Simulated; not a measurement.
# Fe3C: a trial structure relaxed, part 2 of 4

Aim: relax Fe3C from this start, Cu3Au (L1_2) type (Pm-3m, No. 221), and see where it ends.

DFT PBE, scalar-relativistic, plane waves, PAW. Earlier steps stand in the parts before.

## Step 3: Full relaxation

The input, input.yaml:

```yaml
crystal:
  lattice:
    - [3.4261139699, 0.0, 0.0]
    - [0.0, 3.4261139699, 0.0]
    - [0.0, 0.0, 3.4261139699]
  atoms:
    - { symbol: Fe, position: [0.0, 0.5, 0.5], spin: 2.45 }
    - { symbol: Fe, position: [0.5, 0.0, 0.5], spin: 2.45 }
    - { symbol: Fe, position: [0.5, 0.5, 0.0], spin: 2.45 }
    - { symbol: C, position: [0.0, 0.0, 0.0], spin: -0.22 }
basis:
  ecutwfc: 420
kpoints:
  mp_grid: { grid: [14, 14, 14] }
hamiltonian:
  xc: pbe
scf:
  occupations: { method: gaussian, width: 0.1 }
output:
  forces: true
  stress: true
  eigenvalues: true
  populations: true
magnetization:
  spin_polarized: true
relax:
  adjacent_minimum: "off"
  f_tol: 0.01
  max_steps: 80
  cell: { stress_tol: 0.05 }
```

Started as:

```
> dft run input.yaml --threads 1 --pin off --max-ram 2560MiB --backend cpu --events-out ev --progress --plain --runs-dir out
```

Standard output:

```text
Warning: RAYON_NUM_THREADS=1 ignored (pool sized by the plan → 1); use --threads N
[... 9 set-up lines as earlier in the session ...]
Crystal: 4 atoms, lattice volume = 40.217 Å³
Basis set: ecut = 420 eV, 751 PW (Γ), exchange–correlation on 48×48×48 points (8 copies of the dense FFT grid, shifted against one another)
Bands: 36, of which v1, the nominal top of the filled ones, is band 26 counted from 1 (25 counted from 0)
[... 2 set-up lines as earlier in the session ...]
Magnetic group: BNS 221.92 (UNI 1594), of the structure as read, at distance tolerance 3.4e-5 Å
k-points: 120 of 2744
[... 6 set-up lines as earlier in the session ...]
Starting moments: Σ|m| = 7.57 μB on 4 of 4 sites
[... 2 set-up lines as earlier in the session ...]
SCF iter   1: F=—  HF=-13685.479339 eV  |F-HF|=—  |Δ(HF+E_count)|=         —  Δρ=5.26e-2 (↑2.51e-2 ↓5.26e-2)  dr2=1.91e0  dr2_m=2.74e-1  M=6.667 μB ∫|m|=7.060 μB  β_m=0.30  ethr=3.10e-3  ⟨swp⟩=4.9  Hψ=27960  notcnv=0
Mixer restart at iter 1: flushing history
preconditioner: auto → Kerker (q_TF=auto, 2.848 Å⁻¹)  [metal: Δε(μ)=0.000 eV  Ē_g=7.524 eV  σ=0.100 eV  W_gap=0.00  n_scr=18 (ndim 8)  ℏωp=31.0 eV  f_vac=0.000  D(μ)=4.25/eV (n_scr^D=56)]
spin=Collinear: Kerker preconditioning applied to the charge; magnetization (m = ρ↑ − ρ↓) channel mixes plain (no charge-response kernel on spin).
SCF iter   2: F=—  HF=-13686.766894 eV  |F-HF|=—  |Δ(HF+E_count)|=    1.29e0  Δρ=3.71e-2 (↑2.10e-2 ↓3.71e-2)  dr2=1.16e0  dr2_m=1.56e-1  M=6.661 μB ∫|m|=7.086 μB  β_m=0.65  ethr=3.10e-3  ⟨swp⟩=1.9  Hψ=11346  notcnv=0  defer=425
SCF iter   3: F=—  HF=-13689.255997 eV  |F-HF|=—  |Δ(HF+E_count)|=    2.49e0  Δρ=1.20e-2 (↑1.20e-2 ↓9.83e-3)  dr2=9.90e-2  dr2_m=6.05e-3  M=6.552 μB ∫|m|=7.049 μB  β_m=0.59  ethr=2.22e-3  ⟨swp⟩=3.0  Hψ=14909  notcnv=0  defer=561
SCF iter   4: F=—  HF=-13689.278121 eV  |F-HF|=—  |Δ(HF+E_count)|=         —  Δρ=7.20e-3 (↑3.98e-3 ↓7.20e-3)  dr2=3.79e-2  dr2_m=3.64e-3  M=6.500 μB ∫|m|=7.020 μB  β_m=0.59  ethr=1.90e-4  ⟨swp⟩=2.6  Hψ=16523  notcnv=0  defer=566
Mixer restart at iter 4: flushing history
SCF iter   5: F=—  HF=-13689.290681 eV  |F-HF|=—  |Δ(HF+E_count)|=   1.26e-2  Δρ=4.64e-3 (↑4.64e-3 ↓4.40e-3)  dr2=1.30e-2  dr2_m=3.86e-3  M=6.458 μB ∫|m|=6.975 μB  β_m=0.80  ethr=7.30e-5  ⟨swp⟩=1.3  Hψ=9578  notcnv=0  defer=566
SCF iter   6: F=—  HF=-13689.298225 eV  |F-HF|=—  |Δ(HF+E_count)|=   7.54e-3  Δρ=1.74e-3 (↑1.74e-3 ↓1.31e-3)  dr2=2.46e-3  dr2_m=1.43e-4  M=6.469 μB ∫|m|=6.985 μB  β_m=0.77  ethr=2.49e-5  ⟨swp⟩=2.0  Hψ=13821  notcnv=0  defer=566
SCF iter   7: F=—  HF=-13689.297473 eV  |F-HF|=—  |Δ(HF+E_count)|=   7.53e-4  Δρ=1.64e-3 (↑1.64e-3 ↓5.11e-4)  dr2=8.37e-4  dr2_m=2.85e-4  M=6.432 μB ∫|m|=6.948 μB  β_m=0.77  ethr=4.73e-6  ⟨swp⟩=2.1  Hψ=13349  notcnv=0  defer=566
SCF iter   8: F=—  HF=-13689.297375 eV  |F-HF|=—  |Δ(HF+E_count)|=   9.76e-5  Δρ=5.96e-4 (↑5.96e-4 ↓3.93e-4)  dr2=4.40e-5  dr2_m=7.58e-5  M=6.431 μB ∫|m|=6.949 μB  β_m=0.89  ethr=1.61e-6  ⟨swp⟩=1.6  Hψ=9666  notcnv=0  defer=566
SCF iter   9: F=—  HF=-13689.297411 eV  |F-HF|=—  |Δ(HF+E_count)|=   3.59e-5  Δρ=5.49e-4 (↑5.49e-4 ↓1.29e-4)  dr2=5.30e-5  dr2_m=3.79e-5  M=6.424 μB ∫|m|=6.942 μB  β_m=0.94  ethr=8.45e-8  ⟨swp⟩=2.0  Hψ=11379  notcnv=0  defer=566
SCF iter  10: F=—  HF=-13689.297392 eV  |F-HF|=—  |Δ(HF+E_count)|=   1.87e-5  Δρ=1.53e-4 (↑1.53e-4 ↓4.40e-5)  dr2=1.00e-5  dr2_m=1.30e-6  M=6.425 μB ∫|m|=6.943 μB  β_m=0.94  ethr=8.45e-8  ⟨swp⟩=2.0  Hψ=11624  notcnv=0  defer=566
SCF iter  11: F=—  HF=-13689.297390 eV  |F-HF|=—  |Δ(HF+E_count)|=   2.29e-6  Δρ=1.13e-5 (↑1.13e-5 ↓9.10e-6)  dr2=2.00e-8  dr2_m=2.97e-8  M=6.426 μB ∫|m|=6.944 μB  β_m=0.97  ethr=1.93e-8  ⟨swp⟩=2.1  Hψ=11485  notcnv=0  defer=566
SCF iter  12: F=-13689.297390 eV  HF=-13689.297390 eV  |F-HF|=4.08e-9  |Δ(HF+E_count)|=   1.14e-8  Δρ=3.07e-6 (↑3.07e-6 ↓1.66e-6)  dr2=5.29e-9  dr2_m=6.23e-10  M=6.426 μB ∫|m|=6.944 μB  ethr=3.85e-11  ⟨swp⟩=6.8  Hψ=33180  notcnv=0
SCF 1 converged in 12 iterations: F = -13689.297390 eV  dr2 = 5.29e-9
relax step   1: F+E_penalty+E_count = -13689.29738989 eV  Δ(F+E_penalty+E_count) = +0.000e0 eV  max|allowed force component| = 6.216e-29 eV/Å  Δτ_max = 0.0000 Å  P = -4.646 GPa  Ω = 40.217 Å³  (12 SCF iters, dr2 threshold 1.00e-7 eV, accepted)
Crystal: 4 atoms, lattice volume = 39.716 Å³
Initial density: handed on by an earlier stage of this run
Starting moments: Σ|m| = 7.57 μB on 4 of 4 sites; this step starts from the density that it was given
Initial wavefunctions: those handed on with the density
iter 1 solved again at ethr=7.99e-6 eV; its pass at ethr=3.10e-3 eV (dr2=4.15e-3 eV) is discarded
SCF iter   1: F=—  HF=-13689.310669 eV  |F-HF|=—  |Δ(HF+E_count)|=         —  Δρ=8.33e-3 (↑8.33e-3 ↓4.72e-3)  dr2=4.07e-3  dr2_m=1.52e-2  M=6.266 μB ∫|m|=6.773 μB  β_m=0.65  ethr=7.99e-6  ⟨swp⟩=1.0  Hψ=37316  notcnv=0
preconditioner: auto → none  [metal: Δε(μ)=0.002 eV  Ē_g=7.633 eV  σ=0.100 eV  W_gap=0.01  n_scr=6 (ndim 8)  ℏωp=31.2 eV  f_vac=0.000  D(μ)=3.98/eV (n_scr^D=56)]
SCF iter   2: F=—  HF=-13689.309397 eV  |F-HF|=—  |Δ(HF+E_count)|=   1.27e-3  Δρ=2.81e-3 (↑1.93e-3 ↓2.81e-3)  dr2=5.42e-3  dr2_m=1.14e-4  M=6.303 μB ∫|m|=6.814 μB  β_m=0.44  ethr=7.82e-6  ⟨swp⟩=2.0  Hψ=16803  notcnv=0
SCF iter   3: F=—  HF=-13689.309771 eV  |F-HF|=—  |Δ(HF+E_count)|=   3.74e-4  Δρ=3.61e-3 (↑3.61e-3 ↓2.30e-3)  dr2=5.23e-4  dr2_m=3.12e-3  M=6.251 μB ∫|m|=6.759 μB  β_m=0.37  ethr=7.82e-6  ⟨swp⟩=2.0  Hψ=15683  notcnv=0
SCF iter   4: F=—  HF=-13689.309804 eV  |F-HF|=—  |Δ(HF+E_count)|=   3.30e-5  Δρ=9.43e-4 (↑5.69e-4 ↓9.43e-4)  dr2=1.05e-4  dr2_m=1.99e-4  M=6.246 μB ∫|m|=6.756 μB  β_m=0.50  ethr=1.00e-6  ⟨swp⟩=2.8  Hψ=13837  notcnv=0
SCF iter   5: F=—  HF=-13689.310054 eV  |F-HF|=—  |Δ(HF+E_count)|=   2.50e-4  Δρ=1.54e-4 (↑1.54e-4 ↓1.11e-4)  dr2=1.24e-5  dr2_m=2.47e-6  M=6.232 μB ∫|m|=6.742 μB  β_m=0.58  ethr=2.02e-7  ⟨swp⟩=2.1  Hψ=12258  notcnv=0
SCF iter   6: F=—  HF=-13689.310063 eV  |F-HF|=—  |Δ(HF+E_count)|=   9.12e-6  Δρ=4.40e-5 (↑3.82e-5 ↓4.40e-5)  dr2=1.03e-6  dr2_m=4.41e-7  M=6.231 μB ∫|m|=6.741 μB  β_m=0.68  ethr=2.38e-8  ⟨swp⟩=2.0  Hψ=11384  notcnv=0
SCF iter   7: F=—  HF=-13689.310067 eV  |F-HF|=—  |Δ(HF+E_count)|=   3.90e-6  Δρ=1.08e-5 (↑1.08e-5 ↓1.06e-5)  dr2=9.92e-8  dr2_m=2.60e-8  M=6.230 μB ∫|m|=6.740 μB  β_m=0.84  ethr=1.99e-9  ⟨swp⟩=2.2  Hψ=12971  notcnv=0
SCF iter   8: F=-13689.310067 eV  HF=-13689.310067 eV  |F-HF|=7.69e-8  |Δ(HF+E_count)|=   4.55e-7  Δρ=8.63e-6 (↑8.63e-6 ↓5.74e-6)  dr2=8.63e-8  dr2_m=1.36e-9  M=6.229 μB ∫|m|=6.740 μB  ethr=1.91e-10  ⟨swp⟩=2.1  Hψ=27298  notcnv=0
SCF 2 converged in 8 iterations: F = -13689.310067 eV  dr2 = 8.63e-8
relax step   2: F+E_penalty+E_count = -13689.31006722 eV  Δ(F+E_penalty+E_count) = -1.268e-2 eV  max|allowed force component| = 2.975e-29 eV/Å  Δτ_max = 0.0000 Å  P = -2.977 GPa  Ω = 39.716 Å³  energy of the carried Pulay correction = +6.664e-4 eV  (8 SCF iters, dr2 threshold 4.00e-7 eV, accepted)
Crystal: 4 atoms, lattice volume = 38.854 Å³
iter 1 solved again at ethr=2.32e-5 eV; its pass at ethr=3.10e-3 eV (dr2=1.21e-2 eV) is discarded
SCF iter   1: F=—  HF=-13689.317441 eV  |F-HF|=—  |Δ(HF+E_count)|=         —  Δρ=1.30e-2 (↑1.30e-2 ↓6.86e-3)  dr2=1.19e-2  dr2_m=3.43e-2  M=5.999 μB ∫|m|=6.480 μB  β_m=0.30  ethr=2.32e-5  ⟨swp⟩=1.1  Hψ=37508  notcnv=0
preconditioner: auto → none  [metal: Δε(μ)=0.006 eV  Ē_g=7.764 eV  σ=0.100 eV  W_gap=0.03  n_scr=6 (ndim 8)  ℏωp=31.5 eV  f_vac=0.000  D(μ)=3.59/eV (n_scr^D=32)]
SCF iter   2: F=—  HF=-13689.310859 eV  |F-HF|=—  |Δ(HF+E_count)|=   6.58e-3  Δρ=5.64e-3 (↑5.56e-3 ↓5.64e-3)  dr2=3.63e-4  dr2_m=1.10e-2  M=6.026 μB ∫|m|=6.511 μB  β_m=0.43  ethr=2.29e-5  ⟨swp⟩=2.1  Hψ=13079  notcnv=0
SCF iter   3: F=—  HF=-13689.315567 eV  |F-HF|=—  |Δ(HF+E_count)|=   4.71e-3  Δρ=4.80e-3 (↑4.80e-3 ↓3.25e-3)  dr2=7.80e-4  dr2_m=5.68e-3  M=5.993 μB ∫|m|=6.475 μB  β_m=0.51  ethr=6.97e-7  ⟨swp⟩=2.0  Hψ=14953  notcnv=0
SCF iter   4: F=—  HF=-13689.317350 eV  |F-HF|=—  |Δ(HF+E_count)|=   1.78e-3  Δρ=6.36e-4 (↑4.05e-4 ↓6.36e-4)  dr2=2.14e-4  dr2_m=5.91e-5  M=5.974 μB ∫|m|=6.458 μB  β_m=0.56  ethr=6.97e-7  ⟨swp⟩=2.9  Hψ=14003  notcnv=0
SCF iter   5: F=—  HF=-13689.317654 eV  |F-HF|=—  |Δ(HF+E_count)|=   3.04e-4  Δρ=2.01e-4 (↑2.01e-4 ↓1.98e-4)  dr2=3.46e-5  dr2_m=3.68e-6  M=5.967 μB ∫|m|=6.450 μB  β_m=0.65  ethr=4.11e-7  ⟨swp⟩=2.0  Hψ=11354  notcnv=0
SCF iter   6: F=—  HF=-13689.317707 eV  |F-HF|=—  |Δ(HF+E_count)|=   5.31e-5  Δρ=4.87e-5 (↑4.87e-5 ↓4.74e-5)  dr2=2.02e-6  dr2_m=4.78e-7  M=5.964 μB ∫|m|=6.446 μB  β_m=0.74  ethr=6.66e-8  ⟨swp⟩=2.0  Hψ=11629  notcnv=0
SCF iter   7: F=—  HF=-13689.317713 eV  |F-HF|=—  |Δ(HF+E_count)|=   6.28e-6  Δρ=1.80e-5 (↑1.68e-5 ↓1.80e-5)  dr2=3.84e-7  dr2_m=5.06e-8  M=5.963 μB ∫|m|=6.446 μB  β_m=0.87  ethr=3.88e-9  ⟨swp⟩=2.0  Hψ=11969  notcnv=0
SCF iter   8: F=-13689.317714 eV  HF=-13689.317715 eV  |F-HF|=3.33e-7  |Δ(HF+E_count)|=   1.57e-6  Δρ=1.90e-5 (↑1.90e-5 ↓1.27e-5)  dr2=3.75e-7  dr2_m=5.45e-9  M=5.963 μB ∫|m|=6.446 μB  ethr=7.38e-10  ⟨swp⟩=2.8  Hψ=30737  notcnv=0
SCF 3 converged in 8 iterations: F = -13689.317714 eV  dr2 = 3.75e-7
relax step   3: F+E_penalty+E_count = -13689.31771429 eV  Δ(F+E_penalty+E_count) = -7.647e-3 eV  max|allowed force component| = 1.742e-29 eV/Å  Δτ_max = 0.0000 Å  P = +0.704 GPa  Ω = 38.854 Å³  energy of the carried Pulay correction = +1.834e-3 eV  (8 SCF iters, dr2 threshold 4.00e-7 eV, accepted)
[... 11 lines left out ...]
relax step   4: F+E_penalty+E_count = -13689.31784540 eV  Δ(F+E_penalty+E_count) = -1.311e-4 eV  max|allowed force component| = 2.199e-29 eV/Å  Δτ_max = 0.0000 Å  P = +0.020 GPa  Ω = 39.002 Å³  energy of the carried Pulay correction = +1.632e-3 eV  (7 SCF iters, dr2 threshold 4.00e-7 eV, accepted)
Initial wavefunctions: pseudopotential atomic-orbital guess (no wavefunctions were taken with the density)
iter 1 solved again at ethr=1.26e-8 eV; its pass at ethr=3.10e-3 eV (dr2=6.57e-6 eV) is discarded
SCF iter   1: F=—  HF=-13689.316410 eV  |F-HF|=—  |Δ(HF+E_count)|=         —  Δρ=7.02e-5 (↑5.45e-5 ↓7.02e-5)  dr2=3.58e-6  dr2_m=1.01e-7  M=6.007 μB ∫|m|=6.495 μB  β_m=0.65  ethr=1.26e-8  ⟨swp⟩=3.6  Hψ=56311  notcnv=0
preconditioner: auto → none  [metal: Δε(μ)=0.011 eV  Ē_g=7.742 eV  σ=0.100 eV  W_gap=0.06  n_scr=6 (ndim 8)  ℏωp=31.5 eV  f_vac=0.000  D(μ)=3.54/eV (n_scr^D=32)]
SCF iter   2: F=—  HF=-13689.316409 eV  |F-HF|=—  |Δ(HF+E_count)|=   7.02e-7  Δρ=8.09e-5 (↑8.09e-5 ↓4.13e-5)  dr2=6.12e-6  dr2_m=3.17e-7  M=6.006 μB ∫|m|=6.494 μB  β_m=0.32  ethr=6.89e-9  ⟨swp⟩=2.0  Hψ=12138  notcnv=0
SCF iter   3: F=—  HF=-13689.316410 eV  |F-HF|=—  |Δ(HF+E_count)|=   4.04e-7  Δρ=2.51e-5 (↑2.45e-5 ↓2.51e-5)  dr2=2.33e-7  dr2_m=4.38e-8  M=6.007 μB ∫|m|=6.495 μB  β_m=0.54  ethr=6.89e-9  ⟨swp⟩=2.0  Hψ=11783  notcnv=0
SCF iter   4: F=—  HF=-13689.316412 eV  |F-HF|=—  |Δ(HF+E_count)|=   2.22e-6  Δρ=1.72e-5 (↑1.72e-5 ↓9.25e-6)  dr2=2.09e-7  dr2_m=1.45e-8  M=6.007 μB ∫|m|=6.495 μB  β_m=0.55  ethr=4.48e-10  ⟨swp⟩=2.1  Hψ=12092  notcnv=0
SCF iter   5: F=—  HF=-13689.316412 eV  |F-HF|=—  |Δ(HF+E_count)|=   4.86e-7  Δρ=3.71e-6 (↑2.91e-6 ↓3.71e-6)  dr2=1.11e-8  dr2_m=1.81e-9  M=6.007 μB ∫|m|=6.495 μB  β_m=0.77  ethr=4.02e-10  ⟨swp⟩=2.0  Hψ=11881  notcnv=0
SCF iter   6: F=—  HF=-13689.316412 eV  |F-HF|=—  |Δ(HF+E_count)|=   5.55e-8  Δρ=2.06e-6 (↑2.06e-6 ↓1.45e-6)  dr2=1.85e-10  dr2_m=1.04e-9  M=6.007 μB ∫|m|=6.495 μB  β_m=0.89  ethr=2.13e-11  ⟨swp⟩=2.0  Hψ=12050  notcnv=0
SCF iter   7: F=—  HF=-13689.316412 eV  |F-HF|=—  |Δ(HF+E_count)|=  5.04e-10  Δρ=5.28e-7 (↑4.51e-7 ↓5.28e-7)  dr2=3.96e-10  dr2_m=3.77e-12  M=6.007 μB ∫|m|=6.495 μB  β_m=0.88  ethr=1.00e-12  ⟨swp⟩=2.0  Hψ=12084  notcnv=0
SCF iter   8: F=—  HF=-13689.316412 eV  |F-HF|=—  |Δ(HF+E_count)|=  1.66e-10  Δρ=6.44e-8 (↑5.61e-8 ↓6.44e-8)  dr2=7.17e-12  dr2_m=2.25e-13  M=6.007 μB ∫|m|=6.495 μB  β_m=0.90  ethr=1.00e-12  ⟨swp⟩=2.0  Hψ=11908  notcnv=0
SCF iter   9: F=-13689.316412 eV  HF=-13689.316412 eV  |F-HF|=5.46e-12  |Δ(HF+E_count)|=  1.46e-11  Δρ=6.43e-8 (↑6.43e-8 ↓5.08e-8)  dr2=4.75e-12  dr2_m=4.33e-14  M=6.007 μB ∫|m|=6.495 μB  ethr=1.00e-12  ⟨swp⟩=2.4  Hψ=24809  notcnv=0
SCF 5 converged in 9 iterations: F = -13689.316412 eV  dr2 = 4.75e-12
relax step   5: F+E_penalty+E_count = -13689.31641240 eV  Δ(F+E_penalty+E_count) = +1.433e-3 eV  max|allowed force component| = 3.435e-29 eV/Å  Δτ_max = 0.0000 Å  P = -0.009 GPa  Ω = 39.002 Å³  stress off target by 8.81e-3 GPa  SCF on the basis re-selected at this cell (its energy is not comparable with the rows above)  (9 SCF iters)
basis re-selected at this cell: Δ(F+E_penalty+E_count) = +1.433e-3 eV, ΔP = -0.029 GPa vs the last step (what re-selecting the basis moved, of the pressure what is left beyond the Pulay correction that the steps carried, after the strain that the cell walked since its last selection, with what the two solves' SCF thresholds leave and, on support functions, any second-order correction that the steps lacked; it is no measure of the basis error at this ecutwfc). This SCF's stress stands 8.81e-3 GPa from its target on what of the cell is left free (relax.cell.stress_tol is 5.00e-2 GPa) and its largest allowed force component is 3.43e-29 eV/Å (relax.f_tol is 1.00e-2 eV/Å): within both
SCF converged after 9 iterations
Magnetization: 6.0068 μB (29.0034 up, 22.9966 down)
Absolute magnetization: 6.4964 μB (∫|ρ↑−ρ↓|, with the PAW one-centre terms)
Spin contamination: 0.1105 ħ² per cell (⟨S²⟩ above its minimum at these occupations)
Per-site moments (μB) at R_I (Å): [(2.036307551001164, 0.9891669981956956), (2.0363075510011646, 0.9891669981956956), (2.036307551001164, 0.9891669981956956), (-0.20231877929748535, 0.9891669981956956)]
Free energy (F): -13689.316412 eV
Harris-Foulkes:  -13689.316412 eV  (|F-HF|=5.46e-12)
Internal energy: -13689.298689 eV  (E = F + TS)
E sigma→0 (E₀):  -13689.307551 eV
Entropy (-TS):   -0.017723 eV (-4.431 meV/atom)
Fermi energy:    19.077926 eV
--- Per-component energies (eV) ---
  E_band       = -597.576060
  E_kinetic    = 1138.957006
  E_local      = -6630.181482  (includes V_loc(G=0)·N_el)
  E_nonlocal   = 685.541187
  E_hartree    = 2813.849418
  E_xc         = -400.955355
  E_vxc        = -514.129880  (∫ρ·V_xc dr)
  E_paw        = -4199.391015  (= ΣΔE_a)
  E_vpaw       = -905.465332  (= ΣTr[D̂ρ^β])
  E_aug_tail   = 0.003389  (compensation charges beyond the density's cutoff)
  E_ewald      = -7097.121837
  E_smearing   = -0.017723  (= −TS)
  E_closure    = 0.000000  (closes the sum)
  Σ components = -13689.316412   (vs F -13689.316412, Δ=0.00e0)
--- Forces (eV/Å), atoms counted from 1 ---
  atom   1  Fe     0.00000000     0.00000000     0.00000000
  atom   2  Fe     0.00000000     0.00000000     0.00000000
  atom   3  Fe    -0.00000000    -0.00000000     0.00000000
  atom   4  C     -0.00000000    -0.00000000    -0.00000000
  max |Σ_I F_I| component: 3.14e-29 eV/Å
--- Stress (GPa, compression-positive) ---
       -0.008809       0.000000      -0.000000
        0.000000      -0.008809      -0.000000
       -0.000000      -0.000000      -0.008809
  P = ⅓ Tr σ = -0.0088 GPa (-0.088 kbar)
--- Band table (eV; the first three rows and the last of 240) ---
  k-point 0 ↑: bands = ["-69.4992", "-69.3594", "-69.3594", "-35.7225", "-35.7225", "-35.7225", "-35.4576", "-35.4576", "-35.4576", "-35.2579", "-35.2579", "-35.2579", "5.6208", "11.9935", "14.3162", "14.3162", "14.3311", "14.3311", "14.3311", "16.6401", "16.6401", "16.6401", "16.9683", "16.9683", "16.9683", "17.8962", "17.8962", "18.8862", "19.2845", "19.2845", "19.2845", "20.0066", "27.3396", "27.3396", "27.3396", "28.5049"]
  k-point 1 ↑: bands = ["-69.4976", "-69.3609", "-69.3594", "-35.7191", "-35.7191", "-35.7173", "-35.4585", "-35.4585", "-35.4579", "-35.2640", "-35.2603", "-35.2603", "5.6735", "12.0311", "14.2061", "14.3226", "14.3226", "14.3501", "14.3663", "16.3876", "16.3876", "16.5203", "16.9448", "17.2767", "17.2767", "17.8692", "17.8967", "18.8505", "19.2460", "19.2460", "19.2846", "20.2057", "26.8221", "27.3607", "27.3607", "28.4860"]
  k-point 2 ↑: bands = ["-69.4930", "-69.3655", "-69.3593", "-35.7094", "-35.7094", "-35.7023", "-35.4616", "-35.4616", "-35.4589", "-35.2820", "-35.2671", "-35.2671", "5.8279", "12.1299", "13.8712", "14.2913", "14.2913", "14.4051", "14.5126", "16.1192", "16.1192", "16.3268", "16.8770", "17.6782", "17.6782", "17.7677", "17.8969", "18.7456", "19.1777", "19.1777", "19.2849", "20.6607", "26.0002", "27.3918", "27.3918", "28.4307"]
  k-point 119 ↓: bands = ["-67.0122", "-67.0122", "-67.0122", "-33.6166", "-33.3575", "-33.3575", "-33.3575", "-32.9610", "-32.9610", "-32.9219", "-32.9219", "-32.9219", "7.7419", "14.5559", "14.5559", "14.5559", "15.0303", "15.0303", "15.0303", "17.7458", "17.7458", "17.7458", "18.8042", "19.4318", "19.4318", "19.4318", "19.8942", "20.1224", "20.1224", "20.8424", "20.8424", "20.8424", "26.6991", "26.6991", "26.6991", "29.6826"]
--- Relaxed structure (4 steps of the walk, 4 accepted, 1 SCFs on fresh bases) ---
  F+E_penalty+E_count = -13689.31641240 eV   max|allowed force component| = 3.435e-29 eV/Å   (the final SCF, on the basis selected at the relaxed cell)
  cell:  # Å, volume = 39.0016 Å³
    - [3.3912566892126925, 4.644299813808803e-34, -1.1234591342258874e-34]
    - [4.644299813808803e-34, 3.3912566892126925, 9.62964972193618e-35]
    - [-1.1234591342258874e-34, 9.62964972193618e-35, 3.3912566892126925]
  atoms:
    - { symbol: Fe, position: [5.489575003808282e-37, 0.5, 0.5] }
    - { symbol: Fe, position: [0.5, -2.5618016677412663e-37, 0.5] }
    - { symbol: Fe, position: [0.5, 0.5, 3.2937450028643844e-37] }
    - { symbol: C, position: [5.489575005682895e-37, 3.6597166676540034e-38, -5.48957500491601e-37] }
--- Löwdin populations: 4 sites ---
  site symbol       q [e]    m [muB]
     0     Fe     15.5429     2.0936
     1     Fe     15.5429     2.0936
     2     Fe     15.5429     2.0936
     3      C      4.9122    -0.2524
  spilling = 0.008831 (of n_electrons = 52.000000)
```

It took 61 s on 1 thread of Intel Xeon 6975P-C (Granite Rapids), shared host; peak memory 0.6 GiB.

The steps of the relaxation:

```
step  energy from step 1 (eV/cell)  largest force component (eV/Å)  pressure (GPa)  volume (Å³)
   1                        0.0000                          0.0000           -4.65        40.22
   2                       -0.0127                          0.0000           -2.98        39.72
   3                       -0.0203                          0.0000            0.70        38.85
   4                       -0.0205                          0.0000            0.02        39.00
   5                       -0.0190                          0.0000           -0.01        39.00
```

Step 1 is the start. Step 5 repeats the geometry before it on a plane-wave basis chosen anew for that cell, so its energy need not be comparable with the rows above.

|  | before | after | change |
| --- | --- | --- | --- |
| a (Å) | 3.426 | 3.391 | -1.0 % |
| b (Å) | 3.426 | 3.391 | -1.0 % |
| c (Å) | 3.426 | 3.391 | -1.0 % |
| volume (Å³/atom) | 10.05 | 9.75 | -3.0 % |
| shortest distance (Å) | 2.423 | 2.398 | -1.0 % |
| space group (0.01 Å) | Pm-3m | Pm-3m | same |

Forces and stress were held to the start's 48 operations: a distortion of lower symmetry was not tested.

Per atom:

```csv
atom,moment in the atom's sphere (μB),Löwdin electrons
Fe1,2.04,15.54
Fe2,2.04,15.54
Fe3,2.04,15.54
C4,-0.20,4.91
```

The Löwdin counts miss 0.46 of the 52 electrons, which the atomic orbitals do not span, so they are no charges.

(Continued in part 3 of 4.)
